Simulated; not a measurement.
# CsBr: what the functional changes, part 2 of 2

How much do pressure and electronic structure of CsBr hang on the functional? The cell is held and solved under LDA, PBEsol, r²SCAN. Some runs scale the volume too.

Several functionals; a cell built from a prototype (rocksalt type), not taken from measurement.

### Step 10. r²SCAN, LAPW, volume × 1.04

Contents of input.yaml:

```yaml
crystal:
  lattice:
    - [0.0, 3.7407424433, 3.7407424433]
    - [3.7407424433, 0.0, 3.7407424433]
    - [3.7407424433, 3.7407424433, 0.0]
  atoms:
    - { symbol: Cs, position: [0.0, 0.0, 0.0] }
    - { symbol: Br, position: [0.5, 0.5, 0.5] }
kpoints:
  mp_grid: { grid: [10, 10, 10] }
scf:
  occupations: { method: fermi_dirac, width: 0.03 }
hamiltonian:
  xc: r2scan
  pseudopotentials: { kind: all_electron, lapw: { basis_error: 0.001 } }
output:
  forces: true
  stress: true
  eigenvalues: true
```

The run is started by

```console
dft run input.yaml --threads 1 --pin off --max-ram 2048MiB --backend cpu --events-out ev --progress --plain --runs-dir out
```

The program printed, shortened:

```text
LAPW: plane waves up to 5.120 Å⁻¹, error target 1.0e-3 eV per atom; small_component_spin mean_spin; Br in spheres of 1.838 Å, 23 of its electrons in bands, Dirac shells []; Cs in spheres of 1.903 Å, 25 of its electrons in bands, Dirac shells []
[...]
Pseudopotentials: kind: all_electron
Pseudopotential: Cs, LAPW, valence charge 25, Koelling and Harmon's equation, gaussian nucleus
Pseudopotential: Br, LAPW, valence charge 23, Koelling and Harmon's equation, gaussian nucleus
Functional definition: r2SCAN
[...]
Crystal: 2 atoms, lattice volume = 104.690 Å³
Basis set: ecut = 99.86113115187686 eV, 259 PW (Γ), exchange–correlation at level 3
Bands: 29, of which v1, the nominal top of the filled ones, is band 24 counted from 1 (23 counted from 0)
Symmetry: 48 space group operations
Space group: Fm-3m (ITA 225), of the structure as read, at distance tolerance 4.7e-5 Å
k-points: 47 of 1000
[...]
SCF iter   1: F=—  HF=-282855.108119 eV  |F-HF|=—  |Δ(HF+E_count)|=         —  Δρ=1.24e-2  dr2=5.27e-1  dr2_τ=1.06e-1  ethr=1.10e-3  ⟨swp⟩=2.3  Hψ=8005  notcnv=0
[...]
the basis was enlarged: its passes take 2.4 MiB over the memory plan, 1 of 1 planned eigensolver slots
[...]
SCF iter   8: F=-282854.741257 eV  HF=-282854.741257 eV  |F-HF|=4.13e-8  |Δ(HF+E_count)|=   1.70e-6  Δρ=2.23e-6  dr2=1.09e-8  dr2_τ=6.36e-9  ethr=4.54e-10  ⟨swp⟩=3.0  Hψ=4700  notcnv=0
[...]
SCF converged after 8 iterations
Free energy (F): -282854.741257 eV
[...]
E sigma→0 (E₀):  -282854.741257 eV
Fermi energy:    4.593563 eV
[...]
--- Forces (eV/Å), atoms counted from 1 ---
  atom   1  Cs    -0.00000000     0.00000000     0.00000000
  atom   2  Br     0.00000000    -0.00000000    -0.00000000
[...]
--- Stress (GPa, compression-positive) ---
       -0.677343      -0.000000       0.000000
       -0.000000      -0.677343      -0.000000
        0.000000      -0.000000      -0.677343
  P = ⅓ Tr σ = -0.6773 GPa (-6.773 kbar)
--- Band table (eV; the first three rows and the last of 47) ---
[...]
```

Wall time 13 s (1 thread, shared host).

Result: pressure -0.68 GPa; gap on the k mesh 4.74 eV.

### Step 11. r²SCAN, PAW, volume × 1.04

input.yaml: that of step 10 with these lines changed.

```diff
@@ -14,3 +14,3 @@
   xc: r2scan
-  pseudopotentials: { kind: all_electron, lapw: { basis_error: 0.001 } }
+  pseudopotentials: { kind: paw }
 output:
@@ -19 +19,6 @@
   eigenvalues: true
+  efg: { contact_densities: true }
+  write_density: true
+  write_potential: true
+  elf: true
+  volumetric_format: npy
```

The run is started by

```console
dft run input.yaml --threads 1 --pin off --max-ram 2048MiB --backend cpu --events-out ev --progress --plain --runs-dir out
```

The program printed, shortened:

```text
Cs: output.efg is read without spin–orbit coupling, which moves field gradients at and beside such atoms by some per cent and up to a factor of two; PAW files take it under magnetization.noncollinear and magnetization.spin_orbit
[...]
[... 4 set-up lines as earlier in the session ...]
[...]
Crystal: 2 atoms, lattice volume = 104.690 Å³
Basis set: ecut = 500 eV, 2685 PW (Γ), exchange–correlation on 160×160×160 points (64 copies of the dense FFT grid, shifted against one another)
Bands: 12, of which v1, the nominal top of the filled ones, is band 8 counted from 1 (7 counted from 0)
[... 2 set-up lines as earlier in the session ...]
k-points: 47 of 1000
[...]
Fermi energy:    2.794641 eV
[...]
--- Forces (eV/Å), atoms counted from 1 ---
  atom   1  Cs    -0.00000000     0.00000000     0.00000000
  atom   2  Br     0.00000000    -0.00000000    -0.00000000
[...]
--- Stress (GPa, compression-positive) ---
       -0.677354       0.000000      -0.000000
       -0.000000      -0.677354       0.000000
        0.000000      -0.000000      -0.677354
  P = ⅓ Tr σ = -0.6774 GPa (-6.774 kbar)
--- PAW observables at the nuclei: V_zz in 10²¹ V/m², potentials from the cell's mean, atoms counted from 1 ---
  atom   1  Cs V_zz =    +0.000000   η = 0.0000   by run symmetry: forbidden
            electrostatic potential = -9370.095041 V   contact ρ = 1899489.357281 e/Å³
  atom   2  Br V_zz =    -0.000000   η = 0.0000   by run symmetry: forbidden
            electrostatic potential = -4905.166495 V   contact ρ = 292994.875527 e/Å³
--- Band table (eV; the first three rows and the last of 47) ---
  k-point 0: bands = ["-19.6533", "-12.0434", "-6.0563", "-6.0563", "-6.0563", "0.3542", "0.3542", "0.3542", "5.0968", "7.3333", "7.3333", "7.3333"]
[...]
```

Wall time 15 s (1 thread, shared host).

In short: pressure -0.68 GPa; gap on the k mesh 4.74 eV.

### Step 12. Functionals side by side

| run | pressure (GPa) | gap on the k mesh (eV) | SCF cycles, all passes |
| --- | --- | --- | --- |
| LDA, LAPW | -1.67 | 3.88 | 8 |
| LDA, PAW | -1.67 | 3.88 | 6 |
| LDA, LAPW, volume × 1.04 | -1.89 | 3.80 | 8 |
| LDA, PAW, volume × 1.04 | -1.89 | 3.80 | 6 |
| PBEsol, LAPW | -0.79 | 4.16 | 8 |
| PBEsol, PAW | -0.79 | 4.16 | 6 |
| r²SCAN, LAPW | -0.31 | 4.84 | 8 |
| r²SCAN, PAW | -0.31 | 4.84 | 6 |
| r²SCAN, LAPW, volume × 1.04 | -0.68 | 4.74 | 8 |
| r²SCAN, PAW, volume × 1.04 | -0.68 | 4.74 | 6 |

Highest filled and lowest empty level at the labelled points (eV from each run's valence-band top):

```
point  LDA top  LDA bottom  PBEsol top  PBEsol bottom  r²SCAN top  r²SCAN bottom
    Γ     0.00        3.88        0.00           4.16        0.00           4.84
    X    -0.04        4.85       -0.03           5.05       -0.03           5.52
    U    -0.13        5.49       -0.13           5.68       -0.12           6.17
    K    -0.13        5.49       -0.13           5.68       -0.12           6.17
    Γ     0.00        3.88        0.00           4.16        0.00           4.84
    L    -0.33        6.38       -0.32           6.58       -0.31           7.11
    W    -0.11        6.10       -0.11           6.30       -0.10           6.80
    X    -0.04        4.85       -0.03           5.05       -0.03           5.52
```

### Step 13. Summary of results

What follows sums up all 2 parts.

```
                             quantity      value
                 pressure, LDA (LAPW)  -1.67 GPa
              pressure, PBEsol (LAPW)  -0.79 GPa
              pressure, r²SCAN (LAPW)  -0.31 GPa
   pressure, LDA, LAPW, volume × 1.04  -1.89 GPa
pressure, r²SCAN, LAPW, volume × 1.04  -0.68 GPa
                             gap, LDA    3.88 eV
                          gap, PBEsol    4.16 eV
                          gap, r²SCAN    4.84 eV
```

What this shows: LAPW pressures run LDA (-1.7 GPa) < PBEsol (-0.8 GPa) < r²SCAN (-0.3 GPa); a lower pressure means a smaller equilibrium volume. Gaps: LDA 3.88, PBEsol 4.16, r²SCAN 4.84 eV. These are Kohn-Sham gaps without spin-orbit coupling, though the cell holds Cs, where it can shift gaps by tenths of an eV. Over the pairs set side by side here (LDA, LDA, PBEsol, r²SCAN, r²SCAN), PAW stays within 0.01 GPa of LAPW. Spin-orbit coupling is left out, though the cell holds Cs; in elements this heavy it can shift bands and gaps by tenths of an eV.
